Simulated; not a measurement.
# SiGe2N4: the cell at several levels of theory, part 2 of 2

The system is SiGe2N4 (beta-nitride host), a generated structure that needn't be the ground state.

Plane waves. The steps go on from the part before.

### Step 3. Relaxation with r2SCAN

The cell of step 2 is the starting point.

input.yaml reads:

```yaml
crystal:
  lattice:
    - [7.9901079631, 0.0, -0.0053981944]
    - [0.0, 3.0497548682, 0.0]
    - [-3.999728955, 0.0, 6.8969705332]
  atoms:
    - { symbol: Si, position: [0.5953900118, 0.5, 0.8316985165] }
    - { symbol: Si, position: [0.8227815378, 0.0, 0.2273938687] }
    - { symbol: Ge, position: [0.7636076341, 0.0, 0.5955224805] }
    - { symbol: Ge, position: [0.2293957907, 0.5, 0.4051802405] }
    - { symbol: Ge, position: [0.1741888872, 0.5, 0.7646640087] }
    - { symbol: Ge, position: [0.4093842888, 0.0, 0.1728917962] }
    - { symbol: "N", position: [0.3448489618, 0.5, 0.6735542062] }
    - { symbol: "N", position: [0.6740498934, 0.0, 0.3308376431] }
    - { symbol: "N", position: [0.6972854817, 0.5, 0.6810135596] }
    - { symbol: "N", position: [0.6689614018, 0.0, 0.9705462217] }
    - { symbol: "N", position: [0.0279698682, 0.0, 0.6943187543] }
    - { symbol: "N", position: [0.9577251005, 0.5, 0.2920543221] }
    - { symbol: "N", position: [0.302998026, 0.0, 0.3316377933] }
    - { symbol: "N", position: [0.3314131162, 0.5, 0.0286865886] }
kpoints:
  mp_grid: { grid: [4, 8, 4] }
hamiltonian:
  xc: r2scan
scf:
  occupations: { method: fermi_dirac, width: 0.02 }
relax:
  f_tol: 0.005
  cell: {}
```

Log:

```text
Engine: dft, x86_64-unknown-linux-gnu
Pseudopotentials: kind: paw
Pseudopotential: Si, paw, valence charge 4, recommended cutoff 500 eV (meta_gga), Si.paw
Pseudopotential: Ge, paw, valence charge 14, recommended cutoff 500 eV (meta_gga), Ge.paw
Pseudopotential: N, paw, valence charge 5, recommended cutoff 500 eV (meta_gga), N.paw
Functional definition: r2SCAN
  parameter k0 = 0.174
  parameter k1 = 0.065
  parameter a1 = 4.9479
  exchange = r2scan_x(k0 = k0, k1 = k1, a1 = a1)
  correlation = r2scan_c
Crystal: 14 atoms, lattice volume = 167.999 Å³
Basis set: ecut = 500 eV, 4325 PW (Γ), exchange–correlation on 240×96×240 points (64 copies of the dense FFT grid, shifted against one another)
Bands: 66, of which v1, the nominal top of the filled ones, is band 52 counted from 1 (51 counted from 0)
Symmetry: 2 space group operations
Space group: Pm (ITA 6), of the structure as read, at distance tolerance 5.5e-5 Å
k-points: 50 of 128 (time reversal used)
Non-local potential: Si, projectors of the file, l = 0: 2, l = 1: 2, l = 2: 2
Non-local potential: Ge, projectors of the file, l = 0: 2, l = 1: 2, l = 2: 3, l = 3: 1
Non-local potential: N, projectors of the file, l = 0: 2, l = 1: 2, l = 2: 1
PAW form: soft (Blöchl's): semilocal exchange-correlation on the pseudo side does not see the compensation charge
PAW frozen core: Si, regenerated for the run's functional (the file was generated under x = pbe(κ = 0.804, μ = 0.2195149727645171), c = pbe(β = 0.06672455060314922))
PAW frozen core: Ge, regenerated for the run's functional (the file was generated under x = pbe(κ = 0.804, μ = 0.2195149727645171), c = pbe(β = 0.06672455060314922))
PAW frozen core: N, regenerated for the run's functional (the file was generated under x = pbe(κ = 0.804, μ = 0.2195149727645171), c = pbe(β = 0.06672455060314922))
PAW one-centre angular grid: Si, 302 points (default); XC on 160 Gauss nodes
PAW one-centre angular grid: Ge, 590 points (default); XC on 160 Gauss nodes
PAW one-centre angular grid: N, 302 points (default); XC on 160 Gauss nodes
Initial density: superposition of atomic densities (neutral atoms: chi_scale 0, normalization atom), corrected by the library's trained network
Initial wavefunctions: pseudopotential atomic-orbital guess
Functional: x = r2scan, c = r2scan; τ floored in thin density (d = 2e-4 eV/Å³)
SCF iter   1: F=—  HF=-21575.111292 eV  |F-HF|=—  |Δ(HF+E_count)|=         —  Δρ=8.97e-3  dr2=9.42e-2  dr2_τ=1.12e0  ethr=1.77e-3  ⟨swp⟩=6.0  Hψ=13311  notcnv=0  defer=39
preconditioner: auto → Resta (q_TF=auto, 2.519 Å⁻¹)  ε∞=2.9  [insulator: Δε(μ)=3.085 eV  Ē_g=20.973 eV  σ=0.020 eV  W_gap=1.00  n_scr=44 (ndim 8)  ℏωp=29.2 eV  f_vac=0.061  D(μ)=0.00/eV (n_scr^D=0)  ε∞_Penn≈2.9]
SCF iter   2: F=—  HF=-21575.350305 eV  |F-HF|=—  |Δ(HF+E_count)|=   2.39e-1  Δρ=5.13e-3  dr2=3.07e-2  dr2_τ=7.41e-4  ethr=9.06e-5  ⟨swp⟩=3.0  Hψ=7100  notcnv=0  defer=350
SCF iter   3: F=—  HF=-21575.347981 eV  |F-HF|=—  |Δ(HF+E_count)|=   2.32e-3  Δρ=2.23e-3  dr2=3.72e-3  dr2_τ=2.59e-4  ethr=2.95e-5  ⟨swp⟩=3.8  Hψ=5960  notcnv=0  defer=50
automatic band count: iteration 3 solves 60 bands in place of 66: the levels show a gap, and the empty bands left out lie too high to hold charge; the band table lists the bands solved (type scf.n_extra_bands for more)
SCF iter   4: F=—  HF=-21575.347459 eV  |F-HF|=—  |Δ(HF+E_count)|=   5.22e-4  Δρ=3.25e-4  dr2=1.09e-4  dr2_τ=5.36e-5  ethr=3.58e-6  ⟨swp⟩=2.0  Hψ=5900  notcnv=0  defer=50
SCF iter   5: F=—  HF=-21575.347388 eV  |F-HF|=—  |Δ(HF+E_count)|=   7.08e-5  Δρ=1.24e-4  dr2=1.44e-5  dr2_τ=1.75e-6  ethr=1.05e-7  ⟨swp⟩=2.0  Hψ=4475  notcnv=0  defer=50
SCF iter   6: F=—  HF=-21575.347499 eV  |F-HF|=—  |Δ(HF+E_count)|=   1.11e-4  Δρ=3.83e-5  dr2=2.37e-6  dr2_τ=3.78e-7  ethr=1.38e-8  ⟨swp⟩=2.0  Hψ=4600  notcnv=0  defer=50
SCF iter   7: F=—  HF=-21575.347499 eV  |F-HF|=—  |Δ(HF+E_count)|=   1.29e-7  Δρ=9.75e-6  dr2=1.39e-7  dr2_τ=1.41e-8  ethr=2.28e-9  ⟨swp⟩=2.1  Hψ=4769  notcnv=0  defer=50
SCF iter   8: F=-21575.347499 eV  HF=-21575.347499 eV  |F-HF|=1.78e-8  |Δ(HF+E_count)|=   5.65e-8  Δρ=3.97e-6  dr2=2.89e-8  dr2_τ=2.17e-9  ethr=9.62e-11  ⟨swp⟩=4.3  Hψ=10017  notcnv=0
SCF 1 converged in 8 iterations: F = -21575.347499 eV  dr2 = 2.89e-8
relax step   1: F+E_penalty+E_count = -21575.34749910 eV  Δ(F+E_penalty+E_count) = +0.000e0 eV  max|allowed force component| = 1.276e-1 eV/Å  Δτ_max = 0.0000 Å  P = -6.096 GPa  Ω = 167.999 Å³  (8 SCF iters, dr2 threshold 1.00e-7 eV, accepted)
Crystal: 14 atoms, lattice volume = 165.083 Å³
Basis set: ecut = 500 eV, 4233 PW (Γ), exchange–correlation on 240×96×240 points (64 copies of the dense FFT grid, shifted against one another)
Initial density: handed on by an earlier stage of this run
Initial wavefunctions: those handed on with the density
iter 1 solved again at ethr=2.21e-5 eV; its pass at ethr=3.10e-3 eV (dr2=2.30e-2 eV) is discarded
SCF iter   1: F=—  HF=-21575.419485 eV  |F-HF|=—  |Δ(HF+E_count)|=         —  Δρ=3.67e-3  dr2=2.39e-2  dr2_τ=1.88e-2  ethr=2.21e-5  ⟨swp⟩=2.2  Hψ=13930  notcnv=0
automatic band count: iteration 1 solves 60 bands in place of 66: the levels show a gap, and the empty bands left out lie too high to hold charge; the band table lists the bands solved (type scf.n_extra_bands for more)
preconditioner: auto → Resta (q_TF=auto, 2.526 Å⁻¹)  ε∞=3.2  [insulator: Δε(μ)=3.373 eV  Ē_g=20.050 eV  σ=0.020 eV  W_gap=1.00  n_scr=44 (ndim 8)  ℏωp=29.5 eV  f_vac=0.061  D(μ)=0.00/eV (n_scr^D=0)  ε∞_Penn≈3.2]
SCF iter   2: F=—  HF=-21575.427999 eV  |F-HF|=—  |Δ(HF+E_count)|=   8.51e-3  Δρ=1.26e-3  dr2=2.98e-3  dr2_τ=3.69e-4  ethr=2.21e-5  ⟨swp⟩=3.2  Hψ=5128  notcnv=0
SCF iter   3: F=—  HF=-21575.427828 eV  |F-HF|=—  |Δ(HF+E_count)|=   1.72e-4  Δρ=4.81e-4  dr2=3.51e-4  dr2_τ=1.23e-5  ethr=2.87e-6  ⟨swp⟩=2.0  Hψ=4368  notcnv=0
SCF iter   4: F=—  HF=-21575.427865 eV  |F-HF|=—  |Δ(HF+E_count)|=   3.77e-5  Δρ=1.62e-4  dr2=4.96e-5  dr2_τ=7.66e-6  ethr=3.38e-7  ⟨swp⟩=2.0  Hψ=4299  notcnv=0
SCF iter   5: F=—  HF=-21575.427857 eV  |F-HF|=—  |Δ(HF+E_count)|=   8.26e-6  Δρ=4.07e-5  dr2=3.49e-6  dr2_τ=2.14e-7  ethr=4.77e-8  ⟨swp⟩=2.0  Hψ=4500  notcnv=0
SCF iter   6: F=-21575.427859 eV  HF=-21575.427859 eV  |F-HF|=1.11e-7  |Δ(HF+E_count)|=   1.83e-6  Δρ=1.67e-5  dr2=5.05e-7  dr2_τ=2.97e-8  ethr=1.35e-9  ⟨swp⟩=4.0  Hψ=9990  notcnv=0
SCF 2 converged in 6 iterations: F = -21575.427859 eV  dr2 = 5.05e-7
relax step   2: F+E_penalty+E_count = -21575.42785906 eV  Δ(F+E_penalty+E_count) = -8.036e-2 eV  max|allowed force component| = 4.648e-2 eV/Å  Δτ_max = 0.0079 Å  P = -2.486 GPa  Ω = 165.083 Å³  energy of the carried Pulay correction = +1.185e-3 eV  (6 SCF iters, dr2 threshold 1.40e-6 eV, accepted)
Crystal: 14 atoms, lattice volume = 163.197 Å³
Basis set: ecut = 500 eV, 4171 PW (Γ), exchange–correlation on 240×96×240 points (64 copies of the dense FFT grid, shifted against one another)
iter 1 solved again at ethr=1.14e-5 eV; its pass at ethr=3.10e-3 eV (dr2=1.18e-2 eV) is discarded
SCF iter   1: F=—  HF=-21575.439817 eV  |F-HF|=—  |Δ(HF+E_count)|=         —  Δρ=2.58e-3  dr2=1.10e-2  dr2_τ=9.01e-3  ethr=1.14e-5  ⟨swp⟩=1.9  Hψ=11522  notcnv=0
automatic band count: iteration 1 solves 60 bands in place of 66: the levels show a gap, and the empty bands left out lie too high to hold charge; the band table lists the bands solved (type scf.n_extra_bands for more)
preconditioner: auto → Resta (q_TF=auto, 2.531 Å⁻¹)  ε∞=3.2  [insulator: Δε(μ)=3.511 eV  Ē_g=20.136 eV  σ=0.020 eV  W_gap=1.00  n_scr=44 (ndim 8)  ℏωp=29.6 eV  f_vac=0.061  D(μ)=0.00/eV (n_scr^D=0)  ε∞_Penn≈3.2]
SCF iter   2: F=—  HF=-21575.443537 eV  |F-HF|=—  |Δ(HF+E_count)|=   3.72e-3  Δρ=9.33e-4  dr2=1.49e-3  dr2_τ=1.62e-4  ethr=1.06e-5  ⟨swp⟩=2.4  Hψ=4945  notcnv=0
SCF iter   3: F=—  HF=-21575.443413 eV  |F-HF|=—  |Δ(HF+E_count)|=   1.23e-4  Δρ=3.31e-4  dr2=1.60e-4  dr2_τ=5.32e-6  ethr=1.44e-6  ⟨swp⟩=2.0  Hψ=4200  notcnv=0
SCF iter   4: F=—  HF=-21575.443463 eV  |F-HF|=—  |Δ(HF+E_count)|=   4.93e-5  Δρ=8.69e-5  dr2=1.57e-5  dr2_τ=1.79e-6  ethr=1.54e-7  ⟨swp⟩=2.0  Hψ=4364  notcnv=0
SCF iter   5: F=—  HF=-21575.443461 eV  |F-HF|=—  |Δ(HF+E_count)|=   1.98e-6  Δρ=2.89e-5  dr2=1.72e-6  dr2_τ=1.46e-7  ethr=1.51e-8  ⟨swp⟩=2.0  Hψ=5570  notcnv=0
SCF iter   6: F=-21575.443461 eV  HF=-21575.443461 eV  |F-HF|=1.05e-7  |Δ(HF+E_count)|=   5.26e-7  Δρ=1.05e-5  dr2=2.13e-7  dr2_τ=8.10e-9  ethr=1.35e-9  ⟨swp⟩=4.0  Hψ=9589  notcnv=0
SCF 3 converged in 6 iterations: F = -21575.443461 eV  dr2 = 2.13e-7
relax step   3: F+E_penalty+E_count = -21575.44346120 eV  Δ(F+E_penalty+E_count) = -1.560e-2 eV  max|allowed force component| = 2.160e-2 eV/Å  Δτ_max = 0.0054 Å  P = +0.110 GPa  Ω = 163.197 Å³  energy of the carried Pulay correction = +1.962e-3 eV  (6 SCF iters, dr2 threshold 1.40e-6 eV, accepted)
[... 10 lines left out ...]
relax step   4: F+E_penalty+E_count = -21575.44351721 eV  Δ(F+E_penalty+E_count) = -5.601e-5 eV  max|allowed force component| = 9.018e-3 eV/Å  Δτ_max = 0.0015 Å  P = +0.003 GPa  Ω = 163.279 Å³  energy of the carried Pulay correction = +1.928e-3 eV  (4 SCF iters, dr2 threshold 1.04e-7 eV, accepted)
[... 11 lines left out ...]
relax step   5: F+E_penalty+E_count = -21575.44353354 eV  Δ(F+E_penalty+E_count) = -1.634e-5 eV  max|allowed force component| = 2.395e-3 eV/Å  Δτ_max = 0.0025 Å  P = -0.001 GPa  Ω = 163.288 Å³  energy of the carried Pulay correction = +1.924e-3 eV  (6 SCF iters, dr2 threshold 5.08e-9 eV, accepted)
Initial wavefunctions: pseudopotential atomic-orbital guess (no wavefunctions were taken with the density)
iter 1 solved again at ethr=2.68e-7 eV; its pass at ethr=3.10e-3 eV (dr2=2.79e-4 eV) is discarded
SCF iter   1: F=—  HF=-21575.441519 eV  |F-HF|=—  |Δ(HF+E_count)|=         —  Δρ=4.95e-5  dr2=4.26e-7  dr2_τ=1.68e-6  ethr=2.68e-7  ⟨swp⟩=3.6  Hψ=22024  notcnv=0
preconditioner: auto → Resta (q_TF=auto, 2.531 Å⁻¹)  ε∞=3.0  [insulator: Δε(μ)=3.499 eV  Ē_g=21.119 eV  σ=0.020 eV  W_gap=1.00  n_scr=44 (ndim 8)  ℏωp=29.6 eV  f_vac=0.062  D(μ)=0.00/eV (n_scr^D=0)  ε∞_Penn≈3.0]
SCF iter   2: F=—  HF=-21575.441614 eV  |F-HF|=—  |Δ(HF+E_count)|=   9.46e-5  Δρ=2.70e-5  dr2=1.71e-7  dr2_τ=1.09e-7  ethr=4.10e-10  ⟨swp⟩=2.8  Hψ=6238  notcnv=0
SCF iter   3: F=—  HF=-21575.441614 eV  |F-HF|=—  |Δ(HF+E_count)|=   3.84e-7  Δρ=6.16e-6  dr2=1.47e-8  dr2_τ=7.35e-9  ethr=1.65e-10  ⟨swp⟩=2.0  Hψ=4894  notcnv=0
SCF iter   4: F=—  HF=-21575.441614 eV  |F-HF|=—  |Δ(HF+E_count)|=   1.27e-8  Δρ=8.75e-7  dr2=7.13e-10  dr2_τ=3.21e-10  ethr=1.42e-11  ⟨swp⟩=2.0  Hψ=5900  notcnv=0
SCF iter   5: F=-21575.441614 eV  HF=-21575.441614 eV  |F-HF|=3.64e-11  |Δ(HF+E_count)|=  2.04e-10  Δρ=2.74e-7  dr2=4.68e-11  dr2_τ=4.38e-12  ethr=1.00e-12  ⟨swp⟩=6.1  Hψ=11699  notcnv=0
SCF 6 converged in 5 iterations: F = -21575.441614 eV  dr2 = 4.68e-11
relax step   6: F+E_penalty+E_count = -21575.44161405 eV  Δ(F+E_penalty+E_count) = +1.919e-3 eV  max|allowed force component| = 2.395e-3 eV/Å  Δτ_max = 0.0000 Å  P = +0.000 GPa  Ω = 163.288 Å³  stress off target by 6.34e-3 GPa  SCF on the basis re-selected at this cell (its energy is not comparable with the rows above)  (5 SCF iters)
basis re-selected at this cell: Δ(F+E_penalty+E_count) = +1.919e-3 eV, ΔP = +0.001 GPa vs the last step (what re-selecting the basis moved, of the pressure what is left beyond the Pulay correction that the steps carried, after the strain that the cell walked since its last selection, with what the two solves' SCF thresholds leave and, on support functions, any second-order correction that the steps lacked; it is no measure of the basis error at this ecutwfc). This SCF's stress stands 6.34e-3 GPa from its target on what of the cell is left free (relax.cell.stress_tol is 5.00e-2 GPa) and its largest allowed force component is 2.40e-3 eV/Å (relax.f_tol is 5.00e-3 eV/Å): within both
SCF converged after 5 iterations
Free energy (F): -21575.441614 eV
Harris-Foulkes:  -21575.441614 eV  (|F-HF|=3.64e-11)
Internal energy: -21575.441614 eV  (E = F + TS)
E sigma→0 (E₀):  -21575.441614 eV
Fermi energy:    10.195939 eV
--- Per-component energies (eV) ---
  E_band       = -582.983012
  E_kinetic    = 1605.419939
  E_local      = -12891.765474  (includes V_loc(G=0)·N_el)
  E_nonlocal   = 2109.375759
  E_hartree    = 5546.208698
  E_xc         = -861.430930
  E_vxc        = -1055.700779  (∫ρ·V_xc dr)
  E_paw        = -10229.599395  (= ΣΔE_a)
  E_vpaw       = -1501.759813  (= ΣTr[D̂ρ^β])
  E_aug_tail   = 0.000262  (compensation charges beyond the density's cutoff)
  E_vtau       = 59.029465  (kinetic-family band-sum trace: ∫τ·v_τ [+ j·A + Jᵃ·Aᵃ] dr)
  E_ewald      = -6848.918027
  E_core_change = -4.732446  (= ΣΔE_core)
  E_smearing   = -0.000000  (= −TS)
  E_closure    = -0.000000  (closes the sum)
  Σ components = -21575.441614   (vs F -21575.441614, Δ=0.00e0)
--- Forces (eV/Å), atoms counted from 1 ---
  atom   1  Si     0.00176214     0.00000000     0.00071458
  atom   2  Si     0.00041422     0.00000000     0.00106661
  atom   3  Ge    -0.00052784     0.00000000     0.00073096
  atom   4  Ge     0.00140135     0.00000000    -0.00237795
  atom   5  Ge     0.00099734     0.00000000     0.00106055
  atom   6  Ge    -0.00139492     0.00000000     0.00183607
  atom   7  N     -0.00156711     0.00000000     0.00005867
  atom   8  N      0.00106636     0.00000000    -0.00085229
  atom   9  N     -0.00094953     0.00000000     0.00151424
  atom  10  N     -0.00022946     0.00000000    -0.00239525
  atom  11  N     -0.00077395     0.00000000    -0.00036517
  atom  12  N     -0.00067576     0.00000000     0.00059390
  atom  13  N      0.00010356     0.00000000    -0.00079358
  atom  14  N      0.00036668     0.00000000    -0.00079210
  max |Σ_I F_I| component: 6.92e-6 eV/Å
--- Stress (GPa, compression-positive) ---
       -0.005270       0.000000       0.003379
        0.000000       0.001510       0.000000
        0.003402       0.000000       0.004452
  P = ⅓ Tr σ = 0.0002 GPa (0.002 kbar)
--- Band table (eV; the first three rows and the last of 50) ---
  k-point 0: bands = ["-16.6845", "-16.6464", "-16.5927", "-16.5643", "-16.5409", "-16.5248", "-16.5146", "-16.5001", "-16.4370", "-16.4218", "-16.4183", "-16.4115", "-16.4093", "-16.3826", "-16.3656", "-16.3476", "-16.2840", "-16.2709", "-16.2437", "-16.2316", "-10.2536", "-8.8163", "-8.7648", "-8.0990", "-7.9773", "-7.8920", "-6.6025", "-6.3781", "-0.0336", "0.0190", "0.5365", "1.0735", "1.1693", "3.0115", "3.0317", "3.8849", "3.9231", "4.6047", "4.6442", "4.6753", "4.7888", "5.3535", "5.6207", "5.7466", "6.0591", "7.1707", "7.2096", "7.6181", "7.6870", "8.0178", "8.1552", "8.3998", "11.9353", "12.8185", "13.0782", "13.2090", "13.4679", "13.5595", "14.4162", "15.4361", "16.1046", "16.5540", "17.1691", "17.9376", "18.2556", "18.3476"]
  k-point 1: bands = ["-16.6841", "-16.6461", "-16.5987", "-16.5572", "-16.5407", "-16.5248", "-16.5146", "-16.4998", "-16.4379", "-16.4253", "-16.4252", "-16.4070", "-16.4043", "-16.3818", "-16.3670", "-16.3476", "-16.2835", "-16.2712", "-16.2441", "-16.2313", "-10.1153", "-9.1228", "-8.8555", "-8.4678", "-7.7294", "-7.3273", "-6.5758", "-6.4643", "-0.9677", "-0.0853", "0.3597", "1.6334", "1.9461", "3.0483", "3.2090", "3.9805", "3.9972", "4.5766", "4.5833", "4.7474", "4.8450", "5.3544", "5.6157", "5.6667", "6.1143", "6.7941", "7.0228", "7.2987", "7.4342", "7.9590", "8.2048", "8.3832", "12.3967", "12.8881", "13.1593", "13.3231", "13.5398", "13.7732", "14.6073", "15.4937", "15.6449", "16.2876", "16.9472", "17.7044", "17.8384", "18.3176"]
  k-point 2: bands = ["-16.6837", "-16.6459", "-16.6032", "-16.5516", "-16.5403", "-16.5248", "-16.5147", "-16.4993", "-16.4393", "-16.4296", "-16.4275", "-16.4048", "-16.4002", "-16.3810", "-16.3687", "-16.3475", "-16.2829", "-16.2715", "-16.2445", "-16.2309", "-9.7784", "-9.6358", "-8.9192", "-8.5283", "-7.5264", "-7.0459", "-6.5972", "-6.4893", "-1.4713", "-0.2731", "0.2267", "1.8893", "2.8897", "2.9200", "3.4533", "3.9260", "4.1090", "4.4589", "4.5319", "4.6937", "5.2869", "5.3652", "5.6238", "5.6804", "6.0423", "6.1522", "6.7096", "7.1452", "7.2569", "7.8762", "8.2780", "8.3443", "12.7197", "13.1230", "13.2987", "13.4617", "13.6483", "14.0235", "14.5660", "15.1785", "15.6958", "16.1234", "16.4328", "17.3776", "17.8443", "18.4160"]
  k-point 49: bands = ["-16.6492", "-16.6326", "-16.6208", "-16.5677", "-16.5234", "-16.5199", "-16.4673", "-16.4547", "-16.4508", "-16.4059", "-16.3985", "-16.3941", "-16.3852", "-16.3752", "-16.3476", "-16.3383", "-16.2929", "-16.2758", "-16.2594", "-16.2535", "-7.7707", "-7.7592", "-7.1720", "-7.0499", "-7.0395", "-6.8948", "-6.3723", "-6.3347", "-1.2372", "-1.0075", "-0.6976", "-0.3560", "0.1263", "0.2773", "1.9380", "1.9750", "2.9587", "3.0535", "3.3584", "3.3782", "4.1574", "4.2166", "4.5243", "4.5537", "5.9341", "5.9718", "6.8442", "6.8702", "7.2014", "7.2401", "7.4584", "7.5296", "13.3063", "13.4298", "14.0922", "14.2375", "15.0526", "15.0757", "15.4208", "15.4521", "15.7245", "15.7769", "16.1941", "16.6604", "17.0585", "17.3588"]
--- Relaxed structure (5 steps of the walk, 5 accepted, 1 SCFs on fresh bases) ---
  F+E_penalty+E_count = -21575.44161405 eV   max|allowed force component| = 2.395e-3 eV/Å   (the final SCF, on the basis selected at the relaxed cell)
  cell:  # Å, volume = 163.2883 Å³
    - [7.913955609224188, -1.2134169855334978e-19, -0.005944668828389384]
    - [-5.0591007894920933e-20, 3.0210047489205896, -6.329001260815517e-18]
    - [-3.962123279943879, -1.42465826792611e-17, 6.832809628754378]
  atoms:
    - { symbol: Si, position: [0.5954072664244773, 0.4999999999999999, 0.831041232043728] }
    - { symbol: Si, position: [0.8227032358780617, -3.8068759636269005e-20, 0.22731799591828764] }
    - { symbol: Ge, position: [0.764147052956158, -1.115817179632908e-19, 0.5953006948564624] }
    - { symbol: Ge, position: [0.2293380956804465, 0.4999999999999999, 0.40539162308310256] }
    - { symbol: Ge, position: [0.17454067904722187, 0.4999999999999999, 0.7652390700664823] }
    - { symbol: Ge, position: [0.40926210279239944, 2.2630846741388125e-19, 0.17334237937811312] }
    - { symbol: N, position: [0.34433083824663246, 0.4999999999999999, 0.6732734626095557] }
    - { symbol: N, position: [0.6737948008012028, 5.2613765019884906e-20, 0.33094222038317433] }
    - { symbol: N, position: [0.6968699867554913, 0.4999999999999999, 0.6795582093462142] }
    - { symbol: N, position: [0.6688256144325442, -1.7691156093758128e-19, 0.9701938073826379] }
    - { symbol: N, position: [0.028389005483773988, 3.801008148074926e-19, 0.6950760287722633] }
    - { symbol: N, position: [0.9581915331270003, 0.4999999999999999, 0.29265341763896513] }
    - { symbol: N, position: [0.302531529921936, -3.661273938769787e-20, 0.3315645162533778] }
    - { symbol: N, position: [0.33166825845265324, 0.4999999999999999, 0.029105342267634483] }
```

Run time: 2 min. Hardware: 1 × NVIDIA H100 80GB HBM3 with 2 threads of AMD EPYC 7R13 (Zen 3), shared host; peak host memory 1.2 GiB.

The path of the relaxation:

| step | energy change (meV/atom) | largest force (eV/Å) | pressure (GPa) | volume (Å³/atom) |
| --- | --- | --- | --- | --- |
| 1 | 0.0 | 0.1276 | -6.10 | 12.000 |
| 2 | -5.7 | 0.0465 | -2.49 | 11.792 |
| 3 | -6.9 | 0.0216 | 0.11 | 11.657 |
| 4 | -6.9 | 0.0090 | 0.00 | 11.663 |
| 5 | -6.9 | 0.0024 | 0.00 | 11.663 |
| 6 | -6.7 | 0.0024 | 0.00 | 11.663 |

Step 6 solves the same cell on a plane-wave basis chosen anew, so the energy can jump there without a move.

The table lists every geometry solved, with passes on a fresh basis, whose energies don't compare exactly with the rows above.

```
                        before    after   change
                a (Å)    7.963    7.888  -0.95 %
                b (Å)    3.050    3.021  -0.94 %
                c (Å)    7.973    7.898  -0.93 %
                β (°)  119.818  119.827  +0.01 %
     volume (Å³/atom)   12.000   11.663  -2.80 %
shortest distance (Å)    1.750    1.736  -0.79 %
          space group       Pm       Pm     same
```

### Step 4. The cells side by side

The summary covers parts 1 to 2.

| level | a (Å) | b (Å) | c (Å) | β (°) | volume (Å³/atom) | space group | SCF geometries |
| --- | --- | --- | --- | --- | --- | --- | --- |
| PBE | 7.963 | 3.050 | 7.973 | 119.818 | 12.000 | Pm | 10 |
| r2SCAN | 7.888 | 3.021 | 7.898 | 119.827 | 11.663 | Pm | 6 |

The first relaxation changed the volume by +10.0 % from the start. r2SCAN gives the smallest cell and PBE the largest; they differ by 2.9 % in volume, a mean of 1.0 % in length.
